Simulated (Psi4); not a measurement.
**UHSE06/def2-TZVP run of GaNH3 (SMILES [NH2][GaH])**

What is the vertical ionisation energy of GaNH3 at UHSE06/def2-TZVP? 

The calculation is run with Psi4 1.11.

2 further runs of the same task are left out: 1 that didn't finish, 1 set aside as unsound or not needed.

## Step 1: The system as given

The species is GaNH3 (5 atoms), meant as a doublet with charge 0. As SMILES, `[NH2][GaH]`. The coordinates come from a PBE0-D4/def2-TZVP relaxation. This is one conformer, not always the lowest.

Bond lengths: N1–Ga2 1.825 Å, N1–H3 1.008 Å, N1–H4 1.006 Å, Ga2–H5 1.594 Å. Angles: N1–Ga2–H5 116.9°, Ga2–N1–H3 123.8°, Ga2–N1–H4 124.3°, H3–N1–H4 111.9°.

## Step 2: The energy at UHSE06/def2-TZVP

The input, run.py:

```python
import psi4

psi4.set_memory('2200 MB')
psi4.set_num_threads(1)
psi4.core.set_output_file('gah3n.out', False)

molecule = psi4.geometry("""
0 2
N     -0.40043297    -1.29257267     0.12226528
Ga     1.54107165     1.47946658     0.78801579
H     -1.78919269    -1.32526493    -1.18126780
H     -0.21769645    -2.96554721     1.00533430
H      0.96035882     3.96445644    -0.81277121
units au
symmetry c1
no_reorient
no_com
""")

psi4.set_options({
    'basis': 'def2-TZVP',
    'reference': 'uks',
    'puream': True,
    'e_convergence': 1e-09,
    'd_convergence': 1e-08,
    'scf_type': 'pk',
    'dft_radial_points': 99,
    'dft_spherical_points': 590,
    'maxiter': 100,
})

energy_value = psi4.energy("hse06")
print('E =', round(energy_value, 9))
for k, v in sorted(psi4.core.scalar_variables().items()):
    print(f'{k:45s} {v:18.10f}')
```

Run with:

```sh
$ python run.py
```

gah3n.out, cut to the lines that bear on the results:

```text
[...]
  Running in c1 symmetry.
[...]
  Nuclear repulsion =   95.419926978700360
[...]
  Multiplicity = 2
[...]
  Nalpha       = 21
  Nbeta        = 20
[...]
    Number of basis functions: 97
[...]
   @UKS iter   1: -1979.02244796372452   -1.47030e+00   3.39464e-02 DIIS/ADIIS
[...]
   @UKS iter  14: -1981.08701675213388    1.77351e-11   5.12153e-09 DIIS
[...]
   @S^2 Observed:                7.535621979E-01
[...]
    Orbital Energies [Eh]
    ---------------------
    Alpha Occupied:
       1A   -372.880248     2A    -46.019232     3A    -40.726133
       4A    -40.724518     5A    -40.722546     6A    -14.344658
       7A     -5.534389     8A     -3.802670     9A     -3.797990
      10A     -3.793242    11A     -0.858862    12A     -0.827325
      13A     -0.826105    14A     -0.823019    15A     -0.821152
      16A     -0.798647    17A     -0.477097    18A     -0.452327
      19A     -0.336579    20A     -0.256489    21A     -0.191854
    Alpha Virtual:
      22A     -0.049618    23A      0.012639    24A      0.066724
      25A      0.091580    26A      0.097854    27A      0.164386
[...]
  @UKS Final Energy: -1981.08701675213388
   => Energetics <=
    Nuclear Repulsion Energy =             95.4199269787003601
    One-Electron Energy =               -2950.6816196839463373
    Two-Electron Energy =                 937.3035405899320267
    DFT Exchange-Correlation Energy =     -63.1288646368201114
    Empirical Dispersion Energy =           0.0000000000000000
    VV10 Nonlocal Energy =                  0.0000000000000000
    Total Energy =                      -1981.0870167521338772
[...]
 Multipole Moments:
 ------------------------------------------------------------------------------------
     Multipole            Electronic (a.u.)      Nuclear  (a.u.)        Total (a.u.)
 ------------------------------------------------------------------------------------
 L = 1.  Multiply by 2.5417464519 to convert [e a0] to [Debye]
 Dipole X            :        -44.1002241           43.9236600           -0.1765641
 Dipole Y            :        -36.8418895           36.4890996           -0.3527899
 Dipole Z            :        -24.3137775           24.2956417           -0.0181357
 Magnitude           :                                                    0.3949234
[...]
```

Standard output:

```text
E = -1981.087016752
CURRENT ENERGY                                  -1981.0870167521
CURRENT REFERENCE ENERGY                        -1981.0870167521
DD SOLVATION ENERGY                                 0.0000000000
DFT FUNCTIONAL TOTAL ENERGY                     -1981.0870167521
DFT TOTAL ENERGY                                -1981.0870167521
DFT VV10 ENERGY                                     0.0000000000
DFT XC ENERGY                                     -63.1288646368
GRID ELECTRONS ALPHA                               20.9999999890
GRID ELECTRONS BETA                                20.0000000102
GRID ELECTRONS TOTAL                               40.9999999991
NUCLEAR REPULSION ENERGY                           95.4199269787
ONE-ELECTRON ENERGY                             -2950.6816196839
PCM POLARIZATION ENERGY                             0.0000000000
PE ENERGY                                           0.0000000000
SCF ITERATION ENERGY                            -1981.0870167521
SCF ITERATIONS                                     14.0000000000
SCF TOTAL ENERGY                                -1981.0870167521
TWO-ELECTRON ENERGY                               937.3035405899
XC GRID RADIAL POINTS                              99.0000000000
XC GRID SPHERICAL POINTS                          590.0000000000
XC GRID TOTAL POINTS                           279239.0000000000
```

It took 23 s on 1 thread of AMD EPYC 9R45 (Zen 5), shared host; peak memory 1.2 GiB.

## Step 3: The singlet cation: energy and forces at HSE06/def2-TZVP

The input, job.dat:

```
memory 2.2 GB

molecule mol {
  1 1
  N     -0.211900    -0.684000     0.064700
  Ga     0.815500     0.782900     0.417000
  H     -0.946800    -0.701300    -0.625100
  H     -0.115200    -1.569300     0.532000
  H      0.508200     2.097900    -0.430100
  symmetry c1
  no_reorient
  no_com
}

set puream true
set e_convergence 1e-09
set d_convergence 1e-08
set scf_type pk
set dft_radial_points 99
set dft_spherical_points 590

result, w = gradient('hse06/def2-TZVP', return_wfn=True)
oeprop(w, 'WIBERG_LOWDIN_INDICES', 'QUADRUPOLE', 'LOWDIN_CHARGES', title='HSE06')
```

Run with:

```sh
$ psi4 -i job.dat -o job.out -n 1
```

job.out, cut to the lines that bear on the results:

```text
[...]
  Running in c1 symmetry.
[...]
  Nuclear repulsion =   95.419926874908640
[...]
  Multiplicity = 1
[...]
  Nalpha       = 20
  Nbeta        = 20
[...]
    Number of basis functions: 97
[...]
   @RKS iter   1: -1978.97446011683110   -1.42231e+00   3.27675e-02 ADIIS/DIIS
[...]
   @RKS iter  13: -1980.79312979180531   -2.95586e-12   1.84511e-09 DIIS
[...]
  @RKS Final Energy: -1980.79312979180531
   => Energetics <=
    Nuclear Repulsion Energy =             95.4199268749086400
    One-Electron Energy =               -2939.0782878922727832
    Two-Electron Energy =                 925.7666182321212318
    DFT Exchange-Correlation Energy =     -62.9013870065624516
    Empirical Dispersion Energy =           0.0000000000000000
    VV10 Nonlocal Energy =                  0.0000000000000000
    Total Energy =                      -1980.7931297918053133
[...]
  -Total Gradient:
     Atom            X                  Y                   Z
    ------   -----------------  -----------------  -----------------
       1       -0.032870119993    -0.006674738318    -0.028371155897
       2        0.049833695057     0.013711151895     0.041417173422
       3        0.001262957573    -0.008888993018     0.004996708965
       4        0.000744688867     0.003661988991    -0.000836631100
       5       -0.018945737423    -0.001829242097    -0.017173611753
[...]
 Multipole Moments:
 ------------------------------------------------------------------------------------
     Multipole            Electronic (a.u.)      Nuclear  (a.u.)        Total (a.u.)
 ------------------------------------------------------------------------------------
 L = 1.  Multiply by 2.5417464519 to convert [e a0] to [Debye]
 Dipole X            :        -42.4637132           43.9236602            1.4599470
 Dipole Y            :        -35.5242223           36.4890997            0.9648774
 Dipole Z            :        -23.3663617           24.2956419            0.9292802
 Magnitude           :                                                    1.9814125
 L = 2.  Multiply by 1.3450342976 to convert [e a0^2] to [Debye ang]
 Quadrupole XX       :        -88.8139021           78.9152745           -9.8986276
 Quadrupole XY       :        -77.9678200           81.1260496            3.1582296
[...]
```

Wall time 24 s (1 thread of AMD EPYC 9R45 (Zen 5), shared host); peak memory 1.2 GiB.

## Step 4: Results

Level: UHSE06/def2-TZVP.

| quantity | value |
| --- | --- |
| doublet GaNH3: total energy | -1981.08702 Eh |
| doublet GaNH3: dipole moment | 1.00 D |
| doublet GaNH3: HOMO energy (highest over α and β) | -5.22 eV |
| doublet GaNH3: LUMO energy (lowest over α and β) | -2.68 eV |
| doublet GaNH3: ⟨S²⟩ | 0.754 |
| singlet cation: total energy | -1980.79313 Eh |
| singlet cation: HOMO energy | -13.08 eV |
| singlet cation: LUMO energy | -10.64 eV |
| singlet cation: HOMO–LUMO gap | 2.44 eV |
| singlet cation: largest force on an atom | 3.406 eV/Å |
| vertical ionisation energy (to the singlet cation) | 7.997 eV |

In words: The vertical ionisation energy comes to 8.00 eV (772 kJ/mol). Only the singlet of the ionised species was computed; a triplet could lie lower.
